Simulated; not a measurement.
# TePd (zincblende type): the cost of one run

Method: DFT PBE, scalar-relativistic.

1 further run of the same task is left out (set aside as unsound or not needed).

**1. The structure to begin with**

It takes space group F-43m (No. 216, cubic). Conventional cell: a = 6.051 Å, b = 6.051 Å, c = 6.051 Å, α = 90.00°, β = 90.00°, γ = 90.00°. Around Pd (site symmetry -43m) lie 4 Te at 2.62 Å. Te (site symmetry -43m) has 4 Pd at 2.62 Å as nearest neighbours.

Structure file:

```xyz
2
Lattice="0.0000 3.0254 3.0254 3.0254 0.0000 3.0254 3.0254 3.0254 0.0000" Properties=species:S:1:pos:R:3 pbc="T T T"
Pd    0.0000    0.0000    0.0000
Te    1.5127    1.5127    1.5127
```

Atoms are numbered in the order of the input: Pd1, Te2.

**2. After the deformation**

Space group F-43m before, I-4m2 after.

**3. All-electron LAPW**

input.yaml

```yaml
crystal:
  lattice:
    - [0.0, 3.0406373438, 2.9951419981]
    - [3.0406373438, 0.0, 2.9951419981]
    - [3.0406373438, 3.0406373438, 0.0]
  atoms:
    - { symbol: Pd, position: [0.0, 0.0, 0.0] }
    - { symbol: Te, position: [0.25, 0.25, 0.25] }
kpoints:
  mp_grid: { grid: [11, 11, 11] }
scf:
  occupations: { method: fermi_dirac, width: 0.08 }
hamiltonian:
  xc: pbe
  pseudopotentials: { kind: all_electron, lapw: { basis_error: 0.00025 } }
output:
  forces: true
  stress: true
  eigenvalues: true
```

Run with:

```
$ dft run input.yaml --threads 1 --pin off --max-ram 2048MiB --backend cpu --events-out ev --progress --plain --runs-dir out
```

**Question.** How long does this run take on 1 thread of Intel Xeon Platinum 8488C (Sapphire Rapids), shared host?

About 2 min.
